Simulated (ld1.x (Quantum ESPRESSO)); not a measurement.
# An ultrasoft potential for calcium, from input to tests

Do these settings give a usable potential? It is generated, then checked for transferability, scattering, ghosts and hardness.

Program: ld1.x (Quantum ESPRESSO) 7.5. Reference atom: PBE, scalar-relativistic, spherical and spin-unpolarised. All values are calculated.

### Step 1. Settings

The settings as typed:

- element: calcium (Ca, Z = 20)
- type: ultrasoft
- frozen core: [Ne]
- valence charge: 10
- reference configuration: 3s2 3p6 3d0 4s1 4p0 (charge +1)
- partial waves: 3s (bound): rcut 1.50, rcutus 1.80 bohr; 4s (bound): rcut 1.50, rcutus 1.80 bohr; 3p (bound): rcut 1.70, rcutus 2.15 bohr; 4p (bound, empty): rcut 1.70, rcutus 2.15 bohr; 3d (bound, empty): rcut 1.15, rcutus 1.60 bohr; 3d channel at 2 Ry: rcut 1.15, rcutus 1.60 bohr
- local potential: all-electron potential smoothed inside 1.20 bohr (lloc = -2)
- core correction: not asked for
- augmentation charge: PSQ, inside the norm-conserving radii

The nodes and maxima of the atom's own shells, from an earlier all-electron run, set the scale for the radii.

All-electron outer shells of the reference configuration (PBE, scalar-relativistic, ld1.x):

```json
{"shell": "2s", "level (eV)": "-421.38", "outermost node (bohr)": "0.10", "outermost maximum (bohr)": "0.30"}
{"shell": "2p", "level (eV)": "-341.75", "outermost node (bohr)": "–", "outermost maximum (bohr)": "0.25"}
{"shell": "3s", "level (eV)": "-53.99", "outermost node (bohr)": "0.45", "outermost maximum (bohr)": "0.99"}
{"shell": "3p", "level (eV)": "-34.88", "outermost node (bohr)": "0.42", "outermost maximum (bohr)": "1.04"}
{"shell": "4s", "level (eV)": "-8.96", "outermost node (bohr)": "1.42", "outermost maximum (bohr)": "3.13"}
{"shell": "3d", "level (eV)": "-8.34", "outermost node (bohr)": "–", "outermost maximum (bohr)": "1.24"}
{"shell": "4p", "level (eV)": "-5.93", "outermost node (bohr)": "1.60", "outermost maximum (bohr)": "3.83"}
```

### Step 2. The generation run

Ca.in reads:

```
 &input
   title='Ca', zed=20., rel=1, dft='PBE', iswitch=3,
   config='[Ar] 3d0 4s1 4p0',
   nld=3, rlderiv=2.35, eminld=-6.0, emaxld=5.0, deld=0.02
 /
 &inputp
   pseudotype=3, tm=.true., lloc=-2, rcloc=1.20,
   nlcc=.false.,
   which_augfun='PSQ', rmatch_augfun_nc=.true.,
   file_pseudopw='Ca.UPF', file_wfcaegen='ae.wfc', file_wfcncgen='nc.wfc', file_beta='beta', file_chi='chi', file_wfcusgen='us.wfc'
 /
6
3S  1  0   2.00   0.00  1.50  1.80  0.0
4S  2  0   1.00   0.00  1.50  1.80  0.0
3P  2  1   6.00   0.00  1.70  2.15  0.0
4P  3  1   0.00   0.00  1.70  2.15  0.0
3D  3  2   0.00   0.00  1.15  1.60  0.0
3D  3  2   0.00   2.00  1.15  1.60  0.0
 &test
   configts(1)='3s2 3p6 3d0 4s1 4p0'
 /
```

Launch:

```
$ ld1.x < Ca.in > Ca.out
```

Output in Ca.out (without the banner and most projector matrices):

```text
     Program LD1 v.7.5
     --------------------------- All-electron run ----------------------------

     Ca
     scalar relativistic calculation

     atomic number is 20.00
     dft =PBE   lsd =0 sic =0 latt =0  beta=0.20 tr2=1.0E-14
     Exchange-correlation= PBE
                           (   1   4   3   4   0   0   0)
     mesh =1169 r(mesh) =  99.90979 a.u. xmin = -7.00 dx = 0.01250
     1 Ry =  13.60569312 eV, c = 137.03599908

     n l     nl                  e(Ry)          e(Ha)          e(eV)
     1 0     1S 1( 2.00)      -290.7937      -145.3969     -3956.4505
     2 0     2S 1( 2.00)       -30.9706       -15.4853      -421.3771
     2 1     2P 1( 6.00)       -25.1180       -12.5590      -341.7478
     3 0     3S 1( 2.00)        -3.9684        -1.9842       -53.9928
     3 1     3P 1( 6.00)        -2.5637        -1.2819       -34.8815
     3 2     3D 1( 0.00)        -0.6128        -0.3064        -8.3377
     4 0     4S 1( 1.00)        -0.6589        -0.3295        -8.9654
     4 1     4P 1( 0.00)        -0.4360        -0.2180        -5.9320

     final scf error:  7.2E-16 reached in  21 iterations

     Etot =   -1360.188587 Ry,    -680.094293 Ha,  -18506.308499 eV

     Ekin =    1369.460691 Ry,     684.730346 Ha,   18632.461908 eV
     Encl =   -3221.037479 Ry,   -1610.518740 Ha,  -43824.447480 eV
     Eh   =     563.041260 Ry,     281.520630 Ha,    7660.566602 eV
     Exc  =     -71.653059 Ry,     -35.826529 Ha,    -974.889529 eV

     normalization and overlap integrals

     s(1S/1S) =  1.000000  <r> =   0.0768  <r2> =    0.0079  r(max) =   0.0500
     s(2S/2S) =  1.000000  <r> =   0.3643  <r2> =    0.1572  r(max) =   0.2987
     s(2P/2P) =  1.000000  <r> =   0.3278  <r2> =    0.1330  r(max) =   0.2477
     s(3S/3S) =  1.000000  <r> =   1.1547  <r2> =    1.5384  r(max) =   0.9918
     s(3P/3P) =  1.000000  <r> =   1.2668  <r2> =    1.8914  r(max) =   1.0427
     s(3D/3D) =  1.000000  <r> =   1.9710  <r2> =    5.1060  r(max) =   1.2421
     s(4S/4S) =  1.000000  <r> =   3.6018  <r2> =   14.7147  r(max) =   3.1323
     s(4P/4P) =  1.000000  <r> =   4.4209  <r2> =   22.2158  r(max) =   3.8258

     ------------------------ End of All-electron run ------------------------

     --------------------- Generating US pseudopotential ---------------------

      Generating local potential from pseudized AE potential:
      Matching radius rcloc =   1.2000
      Enforcing V''(0)=0 (lloc=-2)

      Local pseudo, rcloc= 1.196 Estimated cut-off energy=    21.38 Ry
      Wfc-us  3S rcutus= 1.785  Estimated cut-off energy=    16.70 Ry
      Wfc-us  4S rcutus= 1.785  Estimated cut-off energy=    33.64 Ry
      Wfc-us  3P rcutus= 2.126  Estimated cut-off energy=    18.68 Ry
      Wfc-us  4P rcutus= 2.126  Estimated cut-off energy=    35.29 Ry
      Wfc-us  3D rcutus= 1.615  Estimated cut-off energy=    43.12 Ry
      Wfc-us  3D rcutus= 1.615  Estimated cut-off energy=    67.57 Ry

     Q pseudized with Bessel functions
     Expected ecutrho=     328.5878 due to l1=  2   l2=  2

     ------------------- End of pseudopotential generation -------------------

     [... the all-electron block is printed once more ...]


     Computing logarithmic derivative in   2.36443
     Computing logarithmic derivative in   2.36443
     Computing the partial wave expansion
     R is outside the sphere for l=    0 j= 0.00
     R is outside the sphere for l=    0 j= 0.00
     R is outside the sphere for l=    1 j= 0.00
     R is outside the sphere for l=    1 j= 0.00
     R is outside the sphere for l=    2 j= 0.00
     R is outside the sphere for l=    2 j= 0.00

     ---------------------- Testing the pseudopotential ----------------------

     Ca
     scalar relativistic calculation

     atomic number is 20.00   valence charge is 10.00
     dft =PBE   lsd =0 sic =0 latt =0  beta=0.20 tr2=1.0E-14
     mesh =1169 r(mesh) =  99.90979 xmin = -7.00 dx = 0.01250

     n l     nl             e AE (Ry)        e PS (Ry)    De AE-PS (Ry)
     1 0     3S   1( 2.00)       -3.96840       -3.96838       -0.00002
     2 1     3P   1( 6.00)       -2.56374       -2.56373       -0.00002
     3 2     3D   1( 0.00)       -0.61281       -0.61279       -0.00001
     2 0     4S   1( 1.00)       -0.65894       -0.65894       -0.00001
     3 1     4P   1( 0.00)       -0.43600       -0.43604        0.00005

     eps = 1.0E-15  iter =  7

     Etot =   -1360.188587 Ry,    -680.094293 Ha,  -18506.308499 eV
     Etotps =   -73.253712 Ry,     -36.626856 Ha,    -996.667530 eV

     Ekin =      18.387344 Ry,       9.193672 Ha,     250.172565 eV
     Encl =    -146.080464 Ry,     -73.040232 Ha,   -1987.525961 eV
     Ehrt =      52.112058 Ry,      26.056029 Ha,     709.020665 eV
     Ecxc =      -9.542805 Ry,      -4.771403 Ha,    -129.836482 eV
     Epseu=      11.870155 Ry,       5.935077 Ha,     161.501683 eV

     ---------------------- End of pseudopotential test ----------------------
```

Run time: 1 s. Hardware: 1 thread, shared host. This counts the later configuration tests of the new file too.

All-electron and pseudo partial waves u(r) = r·R(r), from the program's wave files:

```
r (bohr)   3d AE   3d PS
   0.108  0.0219  0.0021
   0.215  0.0995  0.0163
   0.322  0.2065  0.0516
   0.430  0.3178  0.1127
   0.538  0.4183  0.1975
   0.645  0.5016  0.2974
   0.752  0.5684  0.4021
   0.860  0.6185  0.5006
   0.968  0.6526  0.5817
   1.075  0.6730  0.6384
   1.182  0.6825  0.6708
   1.290  0.6833  0.6821
   1.398  0.6774  0.6784
   1.505  0.6665  0.6669
   1.612  0.6520  0.6520
   1.720  0.6347  0.6347
   1.828  0.6156  0.6156
   1.935  0.5955  0.5955
   2.042  0.5747  0.5747
   2.150  0.5533  0.5533
   2.258  0.5319  0.5319
   2.365  0.5108  0.5108
   2.472  0.4899  0.4899
   2.580  0.4692  0.4692
   2.688  0.4490  0.4490
   2.795  0.4294  0.4294
```

### Step 3. Configuration tests

Ca.test.in reads:

```
 &input
   title='Ca', zed=20., rel=1, dft='PBE', iswitch=2,
   config='[Ar] 3d0 4s1 4p0'
 /
 &test
   file_pseudo='Ca.UPF', nconf=8,
   configts(1)='3s2 3p6 3d0 4s1 4p0',
   configts(2)='3s2 3p6 3d0 4s2 4p0',
   configts(3)='3s2 3p6 3d0 4s0 4p0',
   configts(4)='3s2 3p6 3d0 4s1.5 4p0',
   configts(5)='3s1 3p6 3d0 4s2 4p0',
   configts(6)='3s2 3p5 3d0 4s2 4p0',
   configts(7)='3s2 3p6 3d0.5 4s1.5 4p0',
   configts(8)='3s2 3p6 3d0 4s0 4p1'
 /
```

Launch:

```
$ ld1.x < Ca.test.in > Ca.test.out
```

Ca.test.out, the pseudopotential blocks:

```text
     ---------------------- Testing the pseudopotential ----------------------

     Ca
     scalar relativistic calculation

     atomic number is 20.00   valence charge is 10.00
     dft =PBE   lsd =0 sic =0 latt =0  beta=0.20 tr2=1.0E-14
     mesh =1169 r(mesh) =  99.90979 xmin = -7.00 dx = 0.01250

     n l     nl             e AE (Ry)        e PS (Ry)    De AE-PS (Ry)
     1 0     3S   1( 2.00)       -3.96840       -3.96838       -0.00002
     2 1     3P   1( 6.00)       -2.56374       -2.56373       -0.00002
     3 2     3D   1( 0.00)       -0.61281       -0.61279       -0.00001
     2 0     4S   1( 1.00)       -0.65894       -0.65894       -0.00001
     3 1     4P   1( 0.00)       -0.43600       -0.43604        0.00005

     eps = 1.0E-15  iter =  7

     Etot =   -1360.188587 Ry,    -680.094293 Ha,  -18506.308498 eV
     Etotps =   -73.253712 Ry,     -36.626856 Ha,    -996.667530 eV

     Ekin =      18.387344 Ry,       9.193672 Ha,     250.172565 eV
     Encl =    -146.080464 Ry,     -73.040232 Ha,   -1987.525961 eV
     Ehrt =      52.112058 Ry,      26.056029 Ha,     709.020665 eV
     Ecxc =      -9.542805 Ry,      -4.771403 Ha,    -129.836482 eV
     Epseu=      11.870155 Ry,       5.935077 Ha,     161.501683 eV

     ---------------------- End of pseudopotential test ----------------------
```

7 tests gave no usable energy difference (3s2 3p6 3d0 4s2 4p0; 3s2 3p6 3d0 4s0 4p0; 3s2 3p6 3d0 4s1.5 4p0; 3s1 3p6 3d0 4s2 4p0; others); the test run stopped with "negative rho".

### Step 4. Scattering by logarithmic derivatives

Taken from the files of the generation run. The phase is arctan(r·u′/u) with u = r·R, unwrapped, with energies in Ry. A pole is an energy at which the radial function vanishes at the test radius. The pseudo phase is shifted by a multiple of π to meet the all-electron one at the reference energy. Levels narrower than the energy grid can be missing from the poles. Left out: p, where the overlap operator is not positive , so their phases aren't trusted. The last column is the largest difference on the grid between −1 and +1 Ry.

| channel | radius (bohr) | reference (Ry) | poles AE | poles PS | window around the reference with phases within 0.05 rad (Ry) | largest difference near zero (rad) |
| --- | --- | --- | --- | --- | --- | --- |
| s | 2.36 | -0.66 | -3.81, 4.11 | -3.81, 4.06 | the whole range | 0.001 |
| d | 2.36 | -0.61 | 0.04 | 0.04 | the whole range | 0.000 |

Phases (rad) along the scan:

```
E (Ry)    s AE    s PS    d AE    d PS
 -6.00   1.354   1.354   1.390   1.390
 -5.48   1.331   1.331   1.380   1.380
 -4.96   1.289   1.289   1.369   1.369
 -4.44   1.158   1.158   1.356   1.356
 -3.92  -1.434  -1.434   1.339   1.339
 -3.40  -1.725  -1.725   1.317   1.317
 -2.88  -1.794  -1.794   1.288   1.288
 -2.36  -1.846  -1.846   1.244   1.244
 -1.84  -1.906  -1.906   1.168   1.168
 -1.32  -1.991  -1.991   0.985   0.985
 -0.80  -2.132  -2.132   0.047   0.047
 -0.28  -2.421  -2.421  -1.371  -1.371
  0.24  -3.078  -3.078  -1.643  -1.643
  0.76  -3.880  -3.880  -1.778  -1.778
  1.28  -4.274  -4.275  -1.913  -1.913
  1.80  -4.454  -4.455  -2.135  -2.135
  2.32  -4.553  -4.554  -2.685  -2.685
  2.84  -4.617  -4.618  -3.725  -3.724
  3.36  -4.662  -4.664  -4.253  -4.253
  3.88  -4.698  -4.701  -4.456  -4.455
  4.40  -4.729  -4.733  -4.559  -4.558
  4.92  -4.757  -4.763  -4.623  -4.623
```

### Step 5. Plane-wave convergence, by spherical Bessel functions

A separate test, outside the generator: the pseudo-atom's Hamiltonian at the reference potential is diagonalised in spherical Bessel functions j_l(qr) that vanish at 20 bohr, with q² up to the cutoff.

No cutoffs are read. The overlap operator is not positive in p (lowest eigenvalue -0.648), so the test is not defined there. The ghost test is not conclusive.

### Step 6. What came out

```
                                                quantity                        value
                                                 cutoffs               not determined
                                            bound ghosts               not determined
                                     configuration tests  no usable energy difference
largest phase difference near zero energy, channels read                    0.001 rad
         lowest eigenvalue of the overlap (Bessel basis)                   -0.648 (p)
               density cutoff estimated by the generator                       329 Ry
```

The overlap operator is not positive definite in p, so a plane-wave run would break down once the basis is large enough. The test run broke off, so later configurations gave nothing; no test gave an energy difference. No cutoffs are read. Ghosts could not be judged. Near zero energy the phases of the channels with partial waves that could be evaluated agree within 0.001 rad. All of this concerns the isolated atom, not yet a solid.
